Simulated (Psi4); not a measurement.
# ZnF2 (SMILES [F][Zn][F]): HF/3-21G

Aim: the vertical electron affinity of ZnF2 at HF/3-21G, from 2 runs. The job is set up through a Python script.

The calculation is run with Psi4 1.11.

1 further run of the same task is left out (set aside as unsound or not needed).

### 1 The structure to begin with

ZnF2 has 3 atoms, charge 0, and is taken as a singlet. SMILES: `[F][Zn][F]`. The shape comes from GFN1-xTB, which is rough for such elements, and wasn't checked as a minimum.

Bond lengths: Zn1–F2 1.658 Å, Zn1–F3 1.656 Å. Angles: F2–Zn1–F3 178.9°.

### 2 A single-point energy at HF/3-21G

Contents of job.py:

```python
import psi4

psi4.set_memory(1600000000)
psi4.set_num_threads(1)
psi4.core.set_output_file('psi4.out', False)

molecule = psi4.geometry("""
Zn    -0.01744217    -0.01001555    -0.00109604
F     -0.02322473    -0.03458199     3.13127619
F      0.04066691     0.04457864    -3.13018015
units bohr
symmetry c1
""")

psi4.set_options(dict(basis='3-21G', puream=True, e_convergence=1e-09, d_convergence=1e-08, scf_type='pk'))

e, wfn = psi4.energy("scf", return_wfn=True)
psi4.oeprop(wfn, "WIBERG_LOWDIN_INDICES", "MAYER_INDICES", "DIPOLE")
print(f'scf energy: {e:.10f} Eh')
```

Launch:

```console
$ python job.py
```

psi4.out:

```text
[...]
  Running in c1 symmetry.
[...]
  Nuclear repulsion =  185.387666613427797
[...]
  Multiplicity = 1
[...]
  Nalpha       = 24
  Nbeta        = 24
[...]
    Number of basis functions: 45
[...]
   @RHF iter   1: -1965.63487857775704   -3.13573e+00   6.32498e-02 ADIIS/DIIS
[...]
   @RHF iter  11: -1966.87222313778420   -2.04636e-12   9.37741e-09 DIIS
[...]
    Orbital Energies [Eh]
    ---------------------
    Doubly Occupied:
       1A   -351.106109     2A    -44.212513     3A    -38.717040
       4A    -38.717040     5A    -38.713871     6A    -26.065429
       7A    -26.064641     8A     -5.651691     9A     -3.842806
      10A     -3.840904    11A     -3.840904    12A     -1.482074
      13A     -1.466499    14A     -0.770760    15A     -0.770754
      16A     -0.758589    17A     -0.754739    18A     -0.754739
      19A     -0.566835    20A     -0.566826    21A     -0.555907
      22A     -0.536883    23A     -0.530337    24A     -0.530330
[...]
  @RHF Final Energy: -1966.87222313778420
   => Energetics <=
    Nuclear Repulsion Energy =            185.3876666134277968
    One-Electron Energy =               -3122.8833387902227514
    Two-Electron Energy =                 970.6234490390106657
    Total Energy =                      -1966.8722231377842036
[...]
 Multipole Moments:
 ------------------------------------------------------------------------------------
     Multipole            Electronic (a.u.)      Nuclear  (a.u.)        Total (a.u.)
 ------------------------------------------------------------------------------------
 L = 1.  Multiply by 2.5417464519 to convert [e a0] to [Debye]
 Dipole X            :          0.0425181           -0.0032023            0.0393158
 Dipole Y            :         -0.0023203            0.0001745           -0.0021458
 Dipole Z            :         -0.0000000            0.0000000           -0.0000000
 Magnitude           :                                                    0.0393743
[...]
```

Standard output:

```text
Memory set to   1.490 GiB by Python driver.
  Threads set to 1 by Python driver.
scf energy: -1966.8722231378 Eh
```

Wall time 1.8 s (1 thread of Intel Xeon 6975P-C (Granite Rapids), shared host); peak memory 0.2 GiB.

### 3 The doublet anion: energy and gradient at UHF/3-21G

Contents of f2zn.xyz:

```xyz
3
F2Zn
Zn    -0.009230    -0.005300    -0.000580
F     -0.012290    -0.018300     1.657000
F      0.021520     0.023590    -1.656420
```

Contents of f2zn.py:

```python
import psi4

psi4.set_memory(1600000000)
psi4.set_num_threads(1)
psi4.set_output_file('output.dat', False)

with open('f2zn.xyz') as f:
    atoms = ''.join(f.readlines()[2:])
mol = psi4.geometry('-1 2\n' + atoms + 'symmetry c1')

psi4.set_options(dict(reference='uhf', puream=True, e_convergence=1e-09, d_convergence=1e-08, scf_type='pk', maxiter=200))

energy_value, wavefunction = psi4.gradient("hf/3-21G", return_wfn=True)
psi4.oeprop(wavefunction, "LOWDIN_CHARGES", "MAYER_INDICES", "MULLIKEN_CHARGES", title="HF")
print('gradient / Eh bohr^-1')
print(energy_value.np.round(6))
print(f'energy = {wavefunction.energy():.10f} Eh')
for k, v in sorted(psi4.core.scalar_variables().items()):
    print(f'{k:45s} {v:18.10f}')
```

Launch:

```console
$ python f2zn.py
```

output.dat:

```text
[...]
  Running in c1 symmetry.
[...]
  Nuclear repulsion =  185.387666656451188
[...]
  Multiplicity = 2
[...]
  Nalpha       = 25
  Nbeta        = 24
[...]
    Number of basis functions: 45
[...]
   @UHF iter   1: -1965.42376873947751   -2.92462e+00   6.42328e-02 ADIIS/DIIS
[...]
   @UHF iter  17: -1966.81556821784966    2.27374e-13   4.45666e-09 DIIS
[...]
   @S^2 Observed:                7.536423000E-01
[...]
    Orbital Energies [Eh]
    ---------------------
    Alpha Occupied:
       1A   -350.833808     2A    -43.943086     3A    -38.446284
       4A    -38.446279     5A    -38.445487     6A    -25.840476
       7A    -25.839690     8A     -5.390936     9A     -3.584749
      10A     -3.580199    11A     -3.580181    12A     -1.265958
      13A     -1.251656    14A     -0.537611    15A     -0.510693
      16A     -0.510679    17A     -0.493375    18A     -0.493375
      19A     -0.350669    20A     -0.347092    21A     -0.346988
      22A     -0.316529    23A     -0.304525    24A     -0.304487
      25A      0.053454
    Alpha Virtual:
[...]
  @UHF Final Energy: -1966.81556821784966
   => Energetics <=
    Nuclear Repulsion Energy =            185.3876666564511879
    One-Electron Energy =               -3134.6992594569637731
    Two-Electron Energy =                 982.4960245826631535
    Total Energy =                      -1966.8155682178494317
  UHF NO Occupations:
  HONO-2 :   23  A 1.9996369
  HONO-1 :   24  A 1.9992000
[...]
 Multipole Moments:
 ------------------------------------------------------------------------------------
     Multipole            Electronic (a.u.)      Nuclear  (a.u.)        Total (a.u.)
 ------------------------------------------------------------------------------------
 L = 1.  Multiply by 2.5417464519 to convert [e a0] to [Debye]
 Dipole X            :         -0.4380995           -0.0032023           -0.4413018
 Dipole Y            :          0.0056174            0.0001745            0.0057920
 Dipole Z            :          0.0000000           -0.0000000            0.0000000
 Magnitude           :                                                    0.4413398
[...]
  -Total Gradient:
     Atom            X                  Y                   Z
    ------   -----------------  -----------------  -----------------
       1       -0.009595833035    -0.000874555769     0.000000000004
       2        0.003921377121    -0.056997066396    -0.000000000002
       3        0.005674455915     0.057871622166    -0.000000000002
[...]
  Mulliken Charges: (a.u.)
   Center  Symbol    Alpha    Beta     Spin     Total
       1    ZN    15.39215 14.41885  0.97330  0.18900
       2     F     4.80393  4.79054  0.01339 -0.59447
       3     F     4.80392  4.79061  0.01331 -0.59453
   Total alpha = 25.00000, Total beta = 24.00000, Total charge = -1.00000
  Lowdin Charges: (a.u.)
   Center  Symbol    Alpha    Beta     Spin     Total
       1    ZN    15.49488 14.57199  0.92290 -0.06687
       2     F     4.75263  4.71405  0.03858 -0.46669
       3     F     4.75248  4.71396  0.03853 -0.46644
[...]
```

On the terminal:

```text
Memory set to   1.490 GiB by Python driver.
  Threads set to 1 by Python driver.
gradient / Eh bohr^-1
[[-0.009596 -0.000875  0.      ]
 [ 0.003921 -0.056997 -0.      ]
 [ 0.005674  0.057872 -0.      ]]
energy = -1966.8155682178 Eh
CURRENT ENERGY                                  -1966.8155682178
CURRENT REFERENCE ENERGY                        -1966.8155682178
DD SOLVATION ENERGY                                 0.0000000000
HF KINETIC ENERGY                                1968.3654139263
HF POTENTIAL ENERGY                             -3935.1809821441
HF TOTAL ENERGY                                 -1966.8155682178
HF VIRIAL RATIO                                     1.9992126230
NUCLEAR REPULSION ENERGY                          185.3876666565
ONE-ELECTRON ENERGY                             -3134.6992594570
PCM POLARIZATION ENERGY                             0.0000000000
PE ENERGY                                           0.0000000000
SCF ITERATION ENERGY                            -1966.8155682178
SCF ITERATIONS                                     17.0000000000
SCF TOTAL ENERGY                                -1966.8155682178
TWO-ELECTRON ENERGY                               982.4960245827
```

Wall time 2.2 s (1 thread of Intel Xeon 6975P-C (Granite Rapids), shared host); peak memory 0.2 GiB.

### 4 Outcome

At HF/3-21G:

```
                                         quantity           value
                       singlet ZnF2: total energy  -1966.87222 Eh
                      singlet ZnF2: dipole moment          0.10 D
                        singlet ZnF2: HOMO energy       -14.43 eV
                        singlet ZnF2: LUMO energy         1.62 eV
                      singlet ZnF2: HOMO–LUMO gap        16.05 eV
                      doublet anion: total energy  -1966.81557 Eh
doublet anion: HOMO energy (highest over α and β)         1.45 eV
 doublet anion: LUMO energy (lowest over α and β)         5.96 eV
                              doublet anion: ⟨S²⟩           0.754
          doublet anion: largest force on an atom      2.990 eV/Å
vertical electron affinity (to the doublet anion)       -1.542 eV
```

The anion lies 1.54 eV (149 kJ/mol) above the neutral: the electron isn't bound at this level, and such a value depends on the basis. Without diffuse functions anions come out too high. Hartree–Fock misses the correlation that binds many anions. Mulliken charges (doublet anion) run from -0.59 on F3 to +0.19 on Zn1; they depend strongly on the basis. The HOMO (doublet anion) lies at positive energy, 1.45 eV: the electron is unbound at this level or held by a compact basis; values depend on the basis.
